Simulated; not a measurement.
# Sr2Tb: one candidate of a structure search, part 2 of 2

Where does this trial cell of Sr2Tb go when cell and atoms are let free?

DFT PBE, scalar-relativistic, plane waves, PAW; 4f electrons in the core of a trivalent norm-conserving potential. The steps go on from the part before.

**4. Full relaxation**

The end of the coarse run is made exact in the group found at a tolerance of 0.06 Å and reduced to its primitive cell.

Contents of input.yaml:

```yaml
crystal:
  lattice:
    - [0.0, 4.391364043, 4.391364043]
    - [4.391364043, 0.0, 4.391364043]
    - [4.391364043, 4.391364043, 0.0]
  atoms:
    - { symbol: Sr, position: [0.25, 0.25, 0.25] }
    - { symbol: Sr, position: [0.75, 0.75, 0.75] }
    - { symbol: Tb, position: [0.0, 0.0, 0.0] }
basis:
  ecutwfc: 690
kpoints:
  mp_grid: { grid: [10, 10, 10] }
hamiltonian:
  xc: pbe
  pseudopotentials:
    kind: paw
    paw: { Tb: "pseudopotentials/pbe/nc/lanthanide_3plus/Tb.nc.paw" }
scf:
  occupations: { method: gaussian, width: 0.1 }
output:
  forces: true
  stress: true
  eigenvalues: true
relax:
  adjacent_minimum: "off"
  f_tol: 0.01
  max_steps: 80
  cell: { stress_tol: 0.05 }
```

Launch:

```console
$ dft run input.yaml --threads 1 --pin off --max-ram 2560MiB --backend cpu --events-out ev --progress --plain --runs-dir out
```

Standard output, cut to the lines that bear on the results:

```text
Warning: RAYON_NUM_THREADS=1 ignored (pool sized by the plan → 1); use --threads N
Tb: read from a norm-conserving record beside PAW files; such a site has no one-centre terms, and under a hybrid no exact exchange with its core (scaled_semilocal), whatever hamiltonian.pseudopotentials.frozen_core_exchange says
[...]
Pseudopotentials: kind: paw
Pseudopotential: Sr, paw, valence charge 10, recommended cutoff 420 eV (normal), Sr.paw
Pseudopotential: Tb, nc, valence charge 11, recommended cutoff 680.284656 eV (normal), <dir>
Functional definition: PBE
[...]
Crystal: 3 atoms, lattice volume = 169.367 Å³
Basis set: ecut = 690 eV, 6879 PW (Γ), exchange–correlation on 108×108×108 points (8 copies of the dense FFT grid, shifted against one another)
Bands: 20, of which v1, the nominal top of the filled ones, is band 16 counted from 1 (15 counted from 0)
Symmetry: 48 space group operations
[...]
--- Stress (GPa, compression-positive) ---
       -0.037492      -0.000000      -0.000000
        0.000000      -0.037492      -0.000000
        0.000000      -0.000000      -0.037492
  P = ⅓ Tr σ = -0.0375 GPa (-0.375 kbar)
--- Band table (eV; the first three rows and the last of 47) ---
  k-point 0: bands = ["-42.4842", "-31.6215", "-31.6120", "-19.1534", "-19.1534", "-19.1534", "-13.6441", "-13.6441", "-13.6441", "-13.5770", "-13.5770", "-13.5770", "1.1041", "4.6074", "4.6074", "5.0140", "5.0140", "5.0140", "5.3922", "5.3922"]
[...]
--- Relaxed structure (1 steps of the walk, 1 accepted, 1 SCFs on fresh bases) ---
  F+E_penalty+E_count = -8246.77256537 eV   max|allowed force component| = 1.850e-17 eV/Å   (the final SCF, on the basis selected at the relaxed cell)
  cell:  # Å, volume = 169.3668 Å³
    - [0.0, 4.391364043, 4.391364043]
    - [4.391364043, 0.0, 4.391364043]
    - [4.391364043, 4.391364043, 0.0]
  atoms:
    - { symbol: Sr, position: [0.25, 0.25, 0.25] }
    - { symbol: Sr, position: [0.7500000000000001, 0.7500000000000001, 0.7500000000000001] }
    - { symbol: Tb, position: [0.0, 0.0, 0.0] }
```

Wall time 37 s (1 thread of Intel Xeon at 2.70GHz, shared host); peak memory 0.65 GiB.

Step by step:

```csv
step,energy from step 1 (eV/cell),largest force component (eV/Å),pressure (GPa),volume (Å³)
1,0.0000,0.0000,-0.04,169.37
2,0.0000,0.0000,-0.04,169.37
```

Step 1 is the start. Step 2 repeats the geometry before it on a plane-wave basis chosen anew for that cell, so its energy need not be comparable with the rows above.

Lengths and angles in the start's conventional setting:

|  | before | after | change |
| --- | --- | --- | --- |
| a (Å) | 8.783 | 8.783 | 0.0 % |
| b (Å) | 8.783 | 8.783 | 0.0 % |
| c (Å) | 8.783 | 8.783 | 0.0 % |
| volume (Å³/atom) | 56.46 | 56.46 | 0.0 % |
| shortest distance (Å) | 3.803 | 3.803 | 0.0 % |
| space group (0.01 Å) | Fm-3m | Fm-3m | same |

The run keeps the 48 symmetry operations of the start, so it could not have lowered the symmetry.

**5. Changed: xc_grid 2, ecutwfc left out**

Changes to input.yaml since step 4:

```diff
@@ -10,3 +10,3 @@
 basis:
-  ecutwfc: 690
+  xc_grid: 2
 kpoints:
@@ -22,8 +22,3 @@
   forces: true
+  eigenvalues: true
   stress: true
-  eigenvalues: true
-relax:
-  adjacent_minimum: "off"
-  f_tol: 0.01
-  max_steps: 80
-  cell: { stress_tol: 0.05 }
```

Launch:

```console
$ dft run input.yaml --threads 1 --pin off --max-ram 2560MiB --backend cpu --events-out ev --progress --plain --runs-dir out
```

Standard output, cut to the lines that bear on the results:

```text
Warning: RAYON_NUM_THREADS=1 ignored (pool sized by the plan → 1); use --threads N
Tb: read from a norm-conserving record beside PAW files; such a site has no one-centre terms, and under a hybrid no exact exchange with its core (scaled_semilocal), whatever hamiltonian.pseudopotentials.frozen_core_exchange says
[...]
Pseudopotentials: kind: paw
Pseudopotential: Sr, paw, valence charge 10, recommended cutoff 420 eV (normal), Sr.paw
Pseudopotential: Tb, nc, valence charge 11, recommended cutoff 680.284656 eV (normal), <dir>
Functional definition: PBE
[...]
Crystal: 3 atoms, lattice volume = 169.367 Å³
Basis set: ecut = 680.284656 eV, 6855 PW (Γ), exchange–correlation on 108×108×108 points (8 copies of the dense FFT grid, shifted against one another)
Bands: 20, of which v1, the nominal top of the filled ones, is band 16 counted from 1 (15 counted from 0)
Symmetry: 48 space group operations
[...]
SCF iter   7: F=-8246.772523 eV  HF=-8246.772523 eV  |F-HF|=1.21e-8  |Δ(HF+E_count)|=   7.89e-8  Δρ=5.21e-6  dr2=8.52e-8  ethr=3.23e-10  ⟨swp⟩=7.2  Hψ=5898  notcnv=0
[...]
SCF converged after 7 iterations
Free energy (F): -8246.772523 eV
[...]
E sigma→0 (E₀):  -8246.755551 eV
Entropy (-TS):   -0.033945 eV (-11.315 meV/atom)
Fermi energy:    4.622922 eV
[...]
--- Forces (eV/Å), atoms counted from 1 ---
  atom   1  Sr    -0.00000000    -0.00000000     0.00000000
  atom   2  Sr    -0.00000000    -0.00000000     0.00000000
  atom   3  Tb     0.00000000     0.00000000    -0.00000000
[...]
--- Stress (GPa, compression-positive) ---
       -0.037467      -0.000000       0.000000
       -0.000000      -0.037467       0.000000
       -0.000000       0.000000      -0.037467
  P = ⅓ Tr σ = -0.0375 GPa (-0.375 kbar)
--- Band table (eV; the first three rows and the last of 47) ---
  k-point 0: bands = ["-42.4842", "-31.6214", "-31.6119", "-19.1533", "-19.1533", "-19.1533", "-13.6440", "-13.6440", "-13.6440", "-13.5769", "-13.5769", "-13.5769", "1.1041", "4.6075", "4.6075", "5.0141", "5.0141", "5.0141", "5.3922", "5.3922"]
[...]
```

Run time: 16 s. Hardware: 1 thread of Intel Xeon at 2.70GHz, shared host; peak memory 0.61 GiB.

| run | ending | energy change | pressure (GPa) | gap (eV) | force (eV/Å) | cycles | time |
| --- | --- | --- | --- | --- | --- | --- | --- |
| step 4 | converged | 0 | 0.0 | 0.00 | 0.00 | - | 37 s |
| variant | converged | 0.0 meV/atom | 0.0 | 0.00 | 0.00 | 7 | 16 s |

Changing the cutoff leaves the energy as it was (0.0 meV/atom).

**6. What came out**

What follows sums up all 2 parts. Changes of volume or cell count from the first structure of part 1.

| quantity | value |
| --- | --- |
| symmetry at the end (tolerance 0.05 Å) | space group Fm-3m (No. 225) |
| conventional cell | a = 8.783 Å, b = 8.783 Å, c = 8.783 Å, α = 90.00°, β = 90.00°, γ = 90.00° |
| volume | 56.46 Å³/atom |
| energy over the elements | +0.71 eV/atom |
| gap on the mesh | none (metal) |

In words: The space group Fm-3m (No. 225) is kept, and the volume per atom grows by 127.7 % from the first guess. The formation energy is positive, so the separate elements lie lower. No finished test with a distortion of lower symmetry is shown, so the end may be a saddle point. Spin-orbit coupling is left out for Tb. The lanthanide's 4f electrons sit in the core of its potential, so it is trivalent by construction and shows no f bands or moments.

